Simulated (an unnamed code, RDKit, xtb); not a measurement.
# Isomers of C3H9F3Si2, a sample narrowed down, part 2 of 2

A sample of isomers of C3H9F3Si2 is drawn. Aim: find which of them has the lowest free energy at 298.15 K, then its properties. The sample is small against all isomers, and the most stable one of this formula need not be in it.

xtb, the unnamed code and PySCF; isolated molecules. Earlier steps stand in the parts before.

**6. Ranking at r2SCAN-D4/def2-SVP**

| label | spin | r2SCAN-D4/def2-SVP (kcal/mol) | r2SCAN-D4/def2-SVP, relaxed (kcal/mol) | time | note |
| --- | --- | --- | --- | --- | --- |
| c852b | singlet | 0.0 | 0.0 | 26 s |  |
| c394a | singlet | 12.1 | 12.1 | 6.3 s |  |
| c852bt | triplet | 175.7 | 77.4 | 1.8 min | fell apart (C[CH][Si](F)(F)F.C[SiH2]) |

c852b: Bond lengths: C2–C3 1.545 Å, C1–Si7 1.874 Å, C2–Si7 1.908 Å, C2–Si8 1.835 Å, F4–Si8 1.606 Å, F5–Si8 1.613 Å, F6–Si8 1.609 Å, C1–H9 1.101 Å, C1–H10 1.101 Å, C1–H11 1.102 Å, Si7–H12 1.497 Å, Si7–H13 1.496 Å, C2–H14 1.108 Å, C3–H15 1.102 Å, C3–H16 1.101 Å, C3–H17 1.102 Å. Some angles: C3–C2–Si7 112.3°, C3–C2–Si8 112.5°, Si7–C2–Si8 111.4°, C1–Si7–C2 111.2°, C2–Si8–F4 112.4°, C2–Si8–F5 112.0°, C2–Si8–F6 112.2°, F4–Si8–F5 106.6°, F4–Si8–F6 107.3°, F5–Si8–F6 106.0°.

c394a: Bond lengths: C1–C2 1.538 Å, C2–C3 1.532 Å, C1–Si7 1.838 Å, F4–Si7 1.608 Å, F5–Si7 1.608 Å, F6–Si7 1.606 Å, C3–Si8 1.891 Å, C1–H9 1.105 Å, C1–H10 1.105 Å, C2–H11 1.105 Å, C2–H12 1.105 Å, C3–H13 1.106 Å, C3–H14 1.106 Å, Si8–H15 1.494 Å, Si8–H16 1.495 Å, Si8–H17 1.495 Å. Some angles: C1–C2–C3 113.1°, C2–C1–Si7 112.6°, C2–C3–Si8 114.3°, C1–Si7–F4 111.3°, C1–Si7–F5 111.3°, C1–Si7–F6 112.7°, F4–Si7–F5 106.7°, F4–Si7–F6 107.3°, F5–Si7–F6 107.2°, C1–C2–H11 109.1°.

c852bt: Bond lengths: C2–C3 1.490 Å, C1–Si7 1.884 Å, C2–Si8 1.817 Å, F4–Si8 1.609 Å, F5–Si8 1.610 Å, F6–Si8 1.607 Å, C1–H9 1.101 Å, C1–H10 1.103 Å, C1–H11 1.101 Å, Si7–H12 1.497 Å, Si7–H13 1.497 Å, C2–H14 1.098 Å, C3–H15 1.100 Å, C3–H16 1.106 Å, C3–H17 1.107 Å. Some angles: C3–C2–Si8 124.5°, C2–Si8–F4 113.5°, C2–Si8–F5 109.6°, C2–Si8–F6 113.4°, F4–Si8–F5 107.3°, F4–Si8–F6 105.4°, F5–Si8–F6 107.2°, C2–C3–H15 112.8°, C2–C3–H16 111.1°, C2–C3–H17 110.8°.

**7. Harmonic analysis of the finalists**

The lowest few in one piece go on as finalists (c852bt drops out). In this search the thermal terms come from GFN2-xTB at its own nearest minimum. The first, c852b:

start.xyz

```xyz
17
c852b
C     -0.102699     2.951238     0.189697
C      0.829788     0.049269    -0.479719
C      0.629745    -0.361838     0.995921
F      2.911556     0.187244    -2.439882
F      3.001935     1.910948    -0.521033
F      3.596428    -0.549018    -0.053496
Si    -0.298321     1.503057    -0.984212
Si     2.587348     0.393576    -0.880024
H      0.948463     3.278002     0.222771
H     -0.718118     3.803657    -0.138725
H     -0.416479     2.686831     1.212008
H     -1.708608     1.001458    -0.974512
H      0.054250     1.905189    -2.381424
H      0.541326    -0.788454    -1.145837
H      0.945997     0.437715     1.685513
H      1.212084    -1.260930     1.251000
H     -0.430242    -0.576740     1.209057
```

Run with:

```
$ xtb start.xyz --gfn 2 --ohess tight
```

The log of the run (excerpt; [...] marks lines left out):

```text
[...]
         ::                     SUMMARY                     ::
         :::::::::::::::::::::::::::::::::::::::::::::::::::::
         :: total energy             -28.845048809116 Eh    ::
         :: gradient norm              0.000235041554 Eh/a0 ::
         :: HOMO-LUMO gap              5.986372068411 eV    ::
         ::.................................................::
         :: SCC energy               -29.073603259745 Eh    ::
         :: -> isotropic ES            0.067472788486 Eh    ::
         :: -> anisotropic ES          0.001335773252 Eh    ::
         :: -> anisotropic XC          0.002128268960 Eh    ::
         :: -> dispersion             -0.013205320748 Eh    ::
         :: repulsion energy           0.228554450630 Eh    ::
         :: add. restraining           0.000000000000 Eh    ::
         :: total charge              -0.000000000000 e     ::
         :::::::::::::::::::::::::::::::::::::::::::::::::::::
[...]
          | TOTAL ENERGY              -28.845048809116 Eh   |
          | TOTAL ENTHALPY            -28.715233234605 Eh   |
          | TOTAL FREE ENERGY         -28.766398818373 Eh   |
          | GRADIENT NORM               0.000235104363 Eh/α |
[...]
```

**8. Zero-point energy and free-energy terms**

As xtb prints them, at 298.15 K, with its own treatment of low modes:

| label | SMILES | spin | lowest mode (cm⁻¹) | zero-point (kcal/mol) | G − E (kcal/mol) |
| --- | --- | --- | --- | --- | --- |
| c852b | C[SiH2][C@H](C)[Si](F)(F)F | singlet | 22 | 73.3 | 49.4 |
| c394a | F[Si](F)(F)CCC[SiH3] | singlet | 22 | 72.5 | 48.4 |

**9. Energies at the top level**

Single points at CCSD(T)/def2-SVP + MP2/def2-TZVPP - MP2/def2-SVP on the refined geometries decide the order.

c852b, CCSD(T)/def2-SVP:

input.yaml

```yaml
crystal:
  periodic: [false, false, false]
  atoms:
    - {symbol: C, position_ang: [-0.102699, 2.951238, 0.189697]}
    - {symbol: C, position_ang: [0.829788, 0.049269, -0.479719]}
    - {symbol: C, position_ang: [0.629745, -0.361838, 0.995921]}
    - {symbol: F, position_ang: [2.911556, 0.187244, -2.439882]}
    - {symbol: F, position_ang: [3.001935, 1.910948, -0.521033]}
    - {symbol: F, position_ang: [3.596428, -0.549018, -0.053496]}
    - {symbol: Si, position_ang: [-0.298321, 1.503057, -0.984212]}
    - {symbol: Si, position_ang: [2.587348, 0.393576, -0.880024]}
    - {symbol: H, position_ang: [0.948463, 3.278002, 0.222771]}
    - {symbol: H, position_ang: [-0.718118, 3.803657, -0.138725]}
    - {symbol: H, position_ang: [-0.416479, 2.686831, 1.212008]}
    - {symbol: H, position_ang: [-1.708608, 1.001458, -0.974512]}
    - {symbol: H, position_ang: [0.054250, 1.905189, -2.381424]}
    - {symbol: H, position_ang: [0.541326, -0.788454, -1.145837]}
    - {symbol: H, position_ang: [0.945997, 0.437715, 1.685513]}
    - {symbol: H, position_ang: [1.212084, -1.260930, 1.251000]}
    - {symbol: H, position_ang: [-0.430242, -0.576740, 1.209057]}
basis:
  gaussian: {orbitals: def2-SVP}
correlation: {method: ccsd_t, frozen_orbitals: {F: 1, Si: 5, H: 0, C: 1}}
```

Run with:

```
$ dft run input.yaml --threads 4 --pin off --max-ram 7830MiB --events-out events.jsonl --progress --plain --runs-dir runs
```

The log of the run (excerpt; [...] marks lines left out):

```text
Warning: RAYON_NUM_THREADS=4 ignored (pool sized by the plan → 4); use --threads N
Functional definition: HF
  name "HF"
[...]
1619 factors; integrals over basis functions are off by at most 1.2e-3 eV
[...]
mean field -27068.21302563 eV, -994.7384811983 hartree, gradient 1.8e-6 eV, S^2 0.000000; 0 other end points of the search recorded, 0 dependent functions left out
16 core orbitals not correlated: weight in the atoms' cores, before any rotation towards them, 1.000 or more for the frozen orbitals, at most 0.000 for the correlated occupied ones
reference -27068.21302563 eV, -994.7384811983 hartree; 25, 25 occupied and 124, 124 virtual orbitals, 1619 factors
second order -32.08004724 eV of doubles, -0.00000000 eV of singles
cycle   1  -32.98598321 eV  change   -9.1e-1 eV  update   1.2e-1
[...]
cycle   8  -33.89096045 eV  change    5.6e-5 eV  update   3.0e-5
perturbative correction -0.76454827 eV, -0.0280966307 hartree
Total energy: -27102.86853436 eV, -996.0120476535 hartree
```

Run time: 18 s. Hardware: 4 threads of AMD EPYC 9R45 (Zen 5), shared host; peak memory 1.9 GiB.

**10. c852b at MP2/def2-TZVPP**

input.yaml

```yaml
basis:
  gaussian:
    orbitals: def2-TZVPP
crystal:
  periodic: [false, false, false]
  atoms:
    - symbol: C
      position_ang: [-0.102699, 2.951238, 0.189697]
    - symbol: C
      position_ang: [0.829788, 0.049269, -0.479719]
    - symbol: C
      position_ang: [0.629745, -0.361838, 0.995921]
    - symbol: F
      position_ang: [2.911556, 0.187244, -2.439882]
    - symbol: F
      position_ang: [3.001935, 1.910948, -0.521033]
    - symbol: F
      position_ang: [3.596428, -0.549018, -0.053496]
    - symbol: Si
      position_ang: [-0.298321, 1.503057, -0.984212]
    - symbol: Si
      position_ang: [2.587348, 0.393576, -0.880024]
    - symbol: H
      position_ang: [0.948463, 3.278002, 0.222771]
    - symbol: H
      position_ang: [-0.718118, 3.803657, -0.138725]
    - symbol: H
      position_ang: [-0.416479, 2.686831, 1.212008]
    - symbol: H
      position_ang: [-1.708608, 1.001458, -0.974512]
    - symbol: H
      position_ang: [0.054250, 1.905189, -2.381424]
    - symbol: H
      position_ang: [0.541326, -0.788454, -1.145837]
    - symbol: H
      position_ang: [0.945997, 0.437715, 1.685513]
    - symbol: H
      position_ang: [1.212084, -1.260930, 1.251000]
    - symbol: H
      position_ang: [-0.430242, -0.576740, 1.209057]
correlation:
  method: mp2
  frozen_orbitals: {F: 1, Si: 5, H: 0, C: 1}
```

Run with:

```
$ dft run input.yaml --threads 4 --pin off --max-ram 7830MiB --events-out events.jsonl --progress --plain --runs-dir runs
```

The log of the run (excerpt; [...] marks lines left out):

```text
Warning: RAYON_NUM_THREADS=4 ignored (pool sized by the plan → 4); use --threads N
[... 2 set-up lines as earlier in the session ...]
[...]
2352 factors; integrals over basis functions are off by at most 1.2e-3 eV
[...]
mean field -27088.24515424 eV, -995.4746483463 hartree, gradient 5.1e-6 eV, S^2 0.000000; 0 other end points of the search recorded, 0 dependent functions left out
16 core orbitals not correlated: weight in the atoms' cores, before any rotation towards them, 1.000 or more for the frozen orbitals, at most 0.000 for the correlated occupied ones
reference -27088.24515424 eV, -995.4746483463 hartree; 25, 25 occupied and 355, 355 virtual orbitals, 2352 factors
second order -41.28924456 eV of doubles, -0.00000000 eV of singles
Total energy: -27129.53439880 eV, -996.9920000970 hartree
```

Run time: 4.5 s. Hardware: 4 threads of AMD EPYC 9R45 (Zen 5), shared host; peak memory 1.7 GiB.

**11. c394a at CCSD(T)/def2-SVP**

input.yaml

```yaml
crystal:
  periodic: [false, false, false]
  atoms:
    - symbol: C
      position_ang: [1.266650, 0.568603, -1.416421]
    - symbol: C
      position_ang: [0.751792, 0.626487, 0.032001]
    - symbol: C
      position_ang: [-0.142603, -0.561050, 0.400759]
    - symbol: F
      position_ang: [3.620062, 2.080519, -0.879493]
    - symbol: F
      position_ang: [1.546403, 3.391190, -1.677264]
    - symbol: F
      position_ang: [2.879092, 1.940187, -3.355069]
    - symbol: Si
      position_ang: [2.336468, 2.000812, -1.844604]
    - symbol: Si
      position_ang: [-0.792095, -0.523196, 2.176135]
    - symbol: H
      position_ang: [0.420912, 0.538163, -2.127658]
    - symbol: H
      position_ang: [1.840369, -0.360773, -1.587173]
    - symbol: H
      position_ang: [0.198845, 1.571761, 0.181282]
    - symbol: H
      position_ang: [1.615167, 0.672910, 0.720484]
    - symbol: H
      position_ang: [-1.009882, -0.608249, -0.283825]
    - symbol: H
      position_ang: [0.407790, -1.509031, 0.254201]
    - symbol: H
      position_ang: [-1.652664, -1.715966, 2.438685]
    - symbol: H
      position_ang: [-1.599174, 0.714715, 2.404713]
    - symbol: H
      position_ang: [0.348172, -0.527681, 3.143502]
basis:
  gaussian:
    orbitals: def2-SVP
correlation:
  method: ccsd_t
  frozen_orbitals: {F: 1, Si: 5, H: 0, C: 1}
```

Run with:

```
$ dft run input.yaml --threads 4 --pin off --max-ram 7830MiB --events-out events.jsonl --progress --plain --runs-dir runs
```

The log of the run (excerpt; [...] marks lines left out):

```text
Warning: RAYON_NUM_THREADS=4 ignored (pool sized by the plan → 4); use --threads N
[... 2 set-up lines as earlier in the session ...]
[...]
1620 factors; integrals over basis functions are off by at most 1.2e-3 eV
[...]
mean field -27067.84477993 eV, -994.7249484181 hartree, gradient 2.1e-6 eV, S^2 0.000000; 0 other end points of the search recorded, 0 dependent functions left out
16 core orbitals not correlated: weight in the atoms' cores, before any rotation towards them, 1.000 or more for the frozen orbitals, at most 0.000 for the correlated occupied ones
reference -27067.84477993 eV, -994.7249484181 hartree; 25, 25 occupied and 124, 124 virtual orbitals, 1620 factors
second order -31.99883636 eV of doubles, -0.00000000 eV of singles
cycle   1  -32.93748323 eV  change   -9.4e-1 eV  update   1.2e-1
[...]
cycle   9  -33.85731522 eV  change   -6.1e-6 eV  update   1.0e-5
perturbative correction -0.75636060 eV, -0.0277957394 hartree
Total energy: -27102.45845575 eV, -995.9969775425 hartree
```

Wall time 18 s (4 threads of AMD EPYC 9R45 (Zen 5), shared host); peak memory 1.9 GiB.

**12. Free energies and the winner**

Energies in kcal/mol from c852b; G adds the thermal terms to the CCSD(T)/def2-SVP + MP2/def2-TZVPP - MP2/def2-SVP energy. The columns left of the relaxed level are at the tight-binding geometries.

| label | SMILES | spin | GFN2-xTB | HF/STO-3G | r2SCAN-D4/def2-SVP | r2SCAN-D4/def2-SVP, relaxed | HF/def2-SVP | MP2/def2-SVP | CCSD(T)/def2-SVP + MP2/def2-TZVPP - MP2/def2-SVP | G | share at equilibrium | T1 |
| --- | --- | --- | --- | --- | --- | --- | --- | --- | --- | --- | --- | --- |
| c852b | C[SiH2][C@H](C)[Si](F)(F)F | singlet | 0.0 | 0.0 | 0.0 | 0.0 | 0.0 | 0.0 | 0.0 | 0.0 | 100.0 % | 0.011 |
| c394a | F[Si](F)(F)CCC[SiH3] | singlet | -2.5 | 7.3 | 12.1 | 12.1 | 8.5 | 10.4 | 11.3 | 10.3 | < 0.1 % | 0.011 |

Lowest found: c852b, `C[SiH2][C@H](C)[Si](F)(F)F`, a singlet. Bond lengths: C2–C3 1.545 Å, C1–Si7 1.874 Å, C2–Si7 1.908 Å, C2–Si8 1.835 Å, F4–Si8 1.606 Å, F5–Si8 1.613 Å, F6–Si8 1.609 Å, C1–H9 1.101 Å, C1–H10 1.101 Å, C1–H11 1.102 Å, Si7–H12 1.497 Å, Si7–H13 1.496 Å, C2–H14 1.108 Å, C3–H15 1.102 Å, C3–H16 1.101 Å, C3–H17 1.102 Å. Some angles: C3–C2–Si7 112.3°, C3–C2–Si8 112.5°, Si7–C2–Si8 111.4°, C1–Si7–C2 111.2°, C2–Si8–F4 112.4°, C2–Si8–F5 112.0°, C2–Si8–F6 112.2°, F4–Si8–F5 106.6°, F4–Si8–F6 107.3°, F5–Si8–F6 106.0°.

```xyz
17

C    -0.1027    2.9512    0.1897
C     0.8298    0.0493   -0.4797
C     0.6297   -0.3618    0.9959
F     2.9116    0.1872   -2.4399
F     3.0019    1.9109   -0.5210
F     3.5964   -0.5490   -0.0535
Si   -0.2983    1.5031   -0.9842
Si    2.5873    0.3936   -0.8800
H     0.9485    3.2780    0.2228
H    -0.7181    3.8037   -0.1387
H    -0.4165    2.6868    1.2120
H    -1.7086    1.0015   -0.9745
H     0.0542    1.9052   -2.3814
H     0.5413   -0.7885   -1.1458
H     0.9460    0.4377    1.6855
H     1.2121   -1.2609    1.2510
H    -0.4302   -0.5767    1.2091
```

**13. Summary of results**

What follows sums up all 2 parts.

| quantity | value |
| --- | --- |
| lowest structure found | C[SiH2][C@H](C)[Si](F)(F)F, singlet |
| next finalist | F[Si](F)(F)CCC[SiH3], singlet, 10.3 kcal/mol higher in G |
| share at equilibrium, among the finalists | 100.0 % |
| funnel | 40 starts, 40 minima at GFN2-xTB, 6 screening runs, 3 relaxed, 2 ranked |

In words: The search ends on `C[SiH2][C@H](C)[Si](F)(F)F`. Among the finalists first place is clear (10.3 kcal/mol); structures outside the list aren't covered. HF/STO-3G, r2SCAN-D4/def2-SVP, r2SCAN-D4/def2-SVP, relaxed, HF/def2-SVP and MP2/def2-SVP already put its bonding pattern lowest among the structures in one piece; GFN2-xTB favours the singlet F[Si](F)(F)CCC[SiH3] (c394c, not a finalist). 3 minima inside the window were never screened. Lowest found is not proven lowest: the search is finite, and each finalist counts with one conformer. Only 14 drawn patterns were tried, so whole families of isomers are missing, and the result ranks this sample alone. The lowest isomer need not be the one that is made and kept in a bottle, which depends on barriers.
